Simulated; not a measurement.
# H₄KSi, charge +1: a pair, distance and angle

Aim: map the energy of H₄KSi, charge +1 over two coordinates, and find its wells, ridges and stiffness.

Program: an electronic-structure code. Level of theory: RHF/def2-TZVPD. These are calculated values, not measurements.

### 1 The starting structure

6 atoms, charge 1, spin multiplicity 1.

Atoms are counted from 1 here; the program's logs count them from 0.

Bond lengths: K1–H6 2.863 Å, Si2–H3 1.496 Å, Si2–H4 1.496 Å, Si2–H5 1.495 Å, Si2–H6 1.522 Å. Angles: H3–Si2–H4 112.0°, H3–Si2–H5 112.4°, H3–Si2–H6 106.7°, H4–Si2–H5 112.2°, H4–Si2–H6 106.4°, H5–Si2–H6 106.7°, K1–H6–Si2 170.8°.

As a file:

```xyz
6
H4KSi
K     0.2866   -0.1210   -3.5906
Si   -0.0610    0.0228    0.7658
H    -1.4896   -0.2799    1.0882
H     0.8521   -1.0922    1.1674
H     0.3799    1.3401    1.3189
H     0.0321    0.1302   -0.7496
```

This geometry comes from a loose relaxation at PBE in a small basis, which is not shown.

### 5 The grid

- distance H6···K1: 15 values from 2.284 to 3.684 Å
- turn of K1 about H6: 15 values from −90.0 to 90.0 °

Nothing else is relaxed (both partners rigid). Energies count from the ion and the molecule far apart, frozen as in the relaxed pair, each in its own basis (no counterpoise correction).

(The set-up runs are not shown.)

### 6 The run at distance H6···K1 = 2.376 Å, turn of K1 about H6 = 25.7°

Contents of input.yaml:

```yaml
crystal:
  periodic: [false, false, false]
  atoms:
    - { symbol: K, position_ang: [1.199726, 0.28644, -2.818997] }
    - { symbol: Si, position_ang: [-0.055037, 0.002495, 0.739359] }
    - { symbol: H, position_ang: [-1.463864, -0.258569, 1.061615] }
    - { symbol: H, position_ang: [0.829117, -1.06123, 1.232901] }
    - { symbol: H, position_ang: [0.376412, 1.331362, 1.191885] }
    - { symbol: H, position_ang: [0.055094, -0.002356, -0.75701] }
total_charge: 1
basis:
  gaussian: { orbitals: def2-TZVPD }
hamiltonian:
  xc: hf
output:
  forces: true
```

Command:

```sh
$ dft run input.yaml --threads 1 --pin off --max-ram 2560MiB --backend cpu --events-out ev --progress --plain --runs-dir out
```

The session goes on with these runs: all other points of the grid.

What does the calculation give? Wanted: lowest point; highest computed point; largest force on an atom.

**Answer**, as computed:

| quantity | value |
| --- | --- |
| lowest point | distance H6···K1 = 2.712 Å, turn of K1 about H6 = 0.0°, −1641 cm⁻¹ |
| highest computed point | distance H6···K1 = 2.284 Å, turn of K1 about H6 = −90.0°, 8349 cm⁻¹ above the lowest |
| largest force on an atom (eV/Å) | 0.00 at distance H6···K1 = 2.712 Å, turn of K1 about H6 = 0.0° to 3.55 at distance H6···K1 = 2.284 Å, turn of K1 about H6 = −90.0°; 0.00 at the lowest point |
| time for the whole task | 9.5 min on 1 thread, shared host |

**Reading.** The lowest computed point is at distance H6···K1 = 2.712 Å, turn of K1 about H6 = 0.0°, −1641 cm⁻¹ from the ion and the molecule far apart, frozen as in the relaxed pair, each in its own basis (no counterpoise correction). The grid is coarse, so the true minimum lies between grid points and may sit elsewhere than the lowest one. No other kind of well shows on this grid. The highest computed point, distance H6···K1 = 2.284 Å, turn of K1 about H6 = −90.0°, lies 8349 cm⁻¹ above the lowest. Round the minimum the two coordinates are nearly uncoupled. Without a counterpoise correction the wells come out somewhat too deep.

Hardware used for the timed run behind this: one thread of Arm Neoverse N1. The machine was shared, and the program was a development build.
